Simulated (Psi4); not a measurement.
# C2H7AlO (SMILES C[CH2][AlH][OH]): MP3/6-31G(d) (spherical functions)

What is the energy change on altering one bond length of C2H7AlO at MP3/6-31G* (spherical functions)? 

The results are computed with Psi4 1.11.

1 further run of the same task is left out (set aside as unsound or not needed). Runs told in other sessions of the task aren't counted.

**1. The system as given**

The species is C2H7AlO (11 atoms), meant as a singlet with charge 0. SMILES: `C[CH2][AlH][OH]`. Geometry: relaxed at PBE0-D4/def2-TZVP. This is one conformer, not always the lowest.

Bond lengths: C1–C2 1.529 Å, C2–Al3 1.957 Å, Al3–O4 1.701 Å, C1–H5 1.094 Å, C1–H6 1.094 Å, C1–H7 1.094 Å, C2–H8 1.098 Å, C2–H9 1.098 Å, Al3–H10 1.582 Å, O4–H11 0.956 Å. Some angles: C1–C2–Al3 116.3°, C2–Al3–O4 121.1°, C1–C2–H8 110.2°, C1–C2–H9 110.2°, Al3–C2–H8 107.6°, Al3–C2–H9 107.6°, C2–C1–H5 111.7°, C2–C1–H6 112.3°, C2–C1–H7 111.7°, C2–Al3–H10 123.9°.

**2. A single-point energy at MP3/6-31G(d) (spherical functions)**

input.in reads:

```
memory 2.2 GB

molecule mol {
  0 1
  C     -1.111600     0.829400     0.106400
  C      0.175900     0.388000     0.802000
  Al     1.254500    -0.947900    -0.137800
  O      0.762600    -1.576800    -1.639300
  H     -1.791000    -0.011900    -0.058700
  H     -1.662600     1.575000     0.687600
  H     -0.910600     1.273300    -0.872900
  H     -0.049300    -0.010000     1.800700
  H      0.818800     1.256800     0.997900
  H      2.622300    -1.522700     0.412400
  H     -0.043800    -1.310100    -2.077800
  symmetry c1
}

set globals {
  basis 6-31G*
  puream true
  e_convergence 1e-09
  d_convergence 1e-08
  scf_type pk
  num_frozen_docc 8
  mp_type conv
}

E, wfn = energy('mp3', return_wfn=True)
print_variables()
```

Run with:

```bash
$ psi4 -n 1 input.in input.out
```

input.out:

```text
[...]
  Running in c1 symmetry.
[...]
  Nuclear repulsion =  154.697806134129877
[...]
  Multiplicity = 1
[...]
  Nalpha       = 20
  Nbeta        = 20
[...]
    Number of basis functions: 74
[...]
   @RHF iter   1:  -396.44884409006295   -1.07303e+00   7.87765e-03 DIIS/ADIIS
[...]
   @RHF iter  11:  -396.61547258379142   -7.73070e-12   7.74124e-09 DIIS
[...]
    Orbital Energies [Eh]
    ---------------------
    Doubly Occupied:
       1A    -58.445451     2A    -20.530582     3A    -11.218852
       4A    -11.198299     5A     -4.873542     6A     -3.188960
       7A     -3.186647     8A     -3.184979     9A     -1.292190
      10A     -1.011848    11A     -0.832086    12A     -0.670853
      13A     -0.598619    14A     -0.584202    15A     -0.519271
      16A     -0.512482    17A     -0.489147    18A     -0.484204
      19A     -0.469099    20A     -0.387448
[...]
  @RHF Final Energy:  -396.61547258379142
   => Energetics <=
    Nuclear Repulsion Energy =            154.6978061341298769
    One-Electron Energy =                -855.2690347832012776
    Two-Electron Energy =                 303.9557560652799566
    Total Energy =                       -396.6154725837914157
[...]
 Multipole Moments:
 ------------------------------------------------------------------------------------
     Multipole            Electronic (a.u.)      Nuclear  (a.u.)        Total (a.u.)
 ------------------------------------------------------------------------------------
 L = 1.  Multiply by 2.5417464519 to convert [e a0] to [Debye]
 Dipole X            :          4.1093850           -4.6868172           -0.5774322
 Dipole Y            :         -4.1956108            4.7045078            0.5088970
 Dipole Z            :         -2.1510283            2.3355370            0.1845087
 Magnitude           :                                                    0.7914844
[...]
	SCS-MP2 Total Energy (a.u.)        :  -397.10589492970132
	SOS-MP2 Total Energy (a.u.)        :  -397.10416340663880
[...]
	SOS-PI-MP2 Total Energy (a.u.)     :  -397.14175500839627
[...]
	MP2 Total Energy (a.u.)            :  -397.10935797582647
[...]
	SCS-MP3 Total Energy (a.u.)        :  -397.11344770035936
[...]
	MP3 Total Energy (a.u.)            :  -397.13956905845862
[...]
```

It took 3.6 s on 1 thread of AMD EPYC 9R45 (Zen 5), shared host; peak memory 0.4 GiB.

**3. The distorted shape at the same level**

c2h7alo.xyz reads:

```xyz
11
C2H7AlO
C     -1.497879     0.961830    -0.102296
C      0.175900     0.388000     0.802000
Al     1.254500    -0.947900    -0.137800
O      0.762600    -1.576800    -1.639300
H     -2.177279     0.120530    -0.267396
H     -2.048879     1.707430     0.478904
H     -1.296879     1.405730    -1.081596
H     -0.049300    -0.010000     1.800700
H      0.818800     1.256800     0.997900
H      2.622300    -1.522700     0.412400
H     -0.043800    -1.310100    -2.077800
```

run.py reads:

```python
import psi4

psi4.set_memory(2200000000)
psi4.set_num_threads(1)
psi4.core.set_output_file('run.log', False)

with open('c2h7alo.xyz') as f:
    atoms = ''.join(f.readlines()[2:])
geom = psi4.geometry('0 1\n' + atoms + 'symmetry c1')

psi4.set_options({
    'puream': True,
    'e_convergence': 1e-09,
    'd_convergence': 1e-08,
    'scf_type': 'pk',
    'num_frozen_docc': 8,
    'mp_type': 'conv',
})

E, wfn = psi4.energy('mp3/6-31G*', molecule=geom, return_wfn=True)
print(f'mp3/6-31G* energy: {E:.10f} Eh')
```

Run with:

```bash
$ python run.py
```

run.log:

```text
[...]
  Running in c1 symmetry.
[...]
  Nuclear repulsion =  147.506337387437128
[...]
  Multiplicity = 1
[...]
  Nalpha       = 20
  Nbeta        = 20
[...]
    Number of basis functions: 74
[...]
   @RHF iter   1:  -396.41061997655669   -1.56184e+00   7.45384e-03 DIIS/ADIIS
[...]
   @RHF iter  12:  -396.55715728536575   -1.13687e-12   2.55272e-09 DIIS
[...]
    Orbital Energies [Eh]
    ---------------------
    Doubly Occupied:
       1A    -58.448212     2A    -20.527549     3A    -11.248197
       4A    -11.229742     5A     -4.875602     6A     -3.191177
       7A     -3.188907     8A     -3.186986     9A     -1.289156
      10A     -0.942507    11A     -0.863255    12A     -0.668273
      13A     -0.566874    14A     -0.558758    15A     -0.522004
      16A     -0.521704    17A     -0.482071    18A     -0.476887
      19A     -0.439284    20A     -0.384908
[...]
  @RHF Final Energy:  -396.55715728536575
   => Energetics <=
    Nuclear Repulsion Energy =            147.5063373874371280
    One-Electron Energy =                -840.9028808083593276
    Two-Electron Energy =                 296.8393861355564241
    Total Energy =                       -396.5571572853657472
[...]
 Multipole Moments:
 ------------------------------------------------------------------------------------
     Multipole            Electronic (a.u.)      Nuclear  (a.u.)        Total (a.u.)
 ------------------------------------------------------------------------------------
 L = 1.  Multiply by 2.5417464519 to convert [e a0] to [Debye]
 Dipole X            :          4.7573108           -5.3311018           -0.5737910
 Dipole Y            :         -4.4141385            4.9253912            0.5112528
 Dipole Z            :         -1.7954601            1.9874476            0.1919875
 Magnitude           :                                                    0.7921330
[...]
	SCS-MP2 Total Energy (a.u.)        :  -397.05208626866823
	SOS-MP2 Total Energy (a.u.)        :  -397.05139189011055
[...]
	SOS-PI-MP2 Total Energy (a.u.)     :  -397.08940993662941
[...]
	MP2 Total Energy (a.u.)            :  -397.05347502578337
[...]
	SCS-MP3 Total Energy (a.u.)        :  -397.05981630474031
[...]
	MP3 Total Energy (a.u.)            :  -397.08439517007173
[...]
```

The script printed:

```text
mp3/6-31G* energy: -397.0843951701 Eh
```

Run time: 3.9 s. Hardware: 1 thread of AMD EPYC 9R45 (Zen 5), shared host; peak memory 0.4 GiB.

**4. Summary of results**

Level: MP3/6-31G* (spherical functions), 8 core orbitals frozen.

| quantity | value |
| --- | --- |
| first shape: total energy | -397.13957 Eh |
| first shape: HOMO energy (Hartree–Fock orbitals) | -10.54 eV |
| first shape: LUMO energy (Hartree–Fock orbitals) | 2.30 eV |
| first shape: HOMO–LUMO gap (Hartree–Fock orbitals) | 12.84 eV |
| first shape: correlation energy (8 core orbitals frozen) | -524.1 mEh |
| distorted shape: total energy | -397.08440 Eh |
| distorted shape: HOMO energy (Hartree–Fock orbitals) | -10.47 eV |
| distorted shape: LUMO energy (Hartree–Fock orbitals) | 2.34 eV |
| distorted shape: HOMO–LUMO gap (Hartree–Fock orbitals) | 12.81 eV |
| distorted shape: correlation energy (8 core orbitals frozen) | -527.2 mEh |
| energy change with the C1–C2 bond stretched from 1.529 to 1.987 Å | 1.501 eV |

What this shows: With the C1–C2 bond stretched from 1.529 to 1.987 Å the energy rises by 1.50 eV (145 kJ/mol). The first shape isn't relaxed at this level, so the change isn't measured from a minimum.
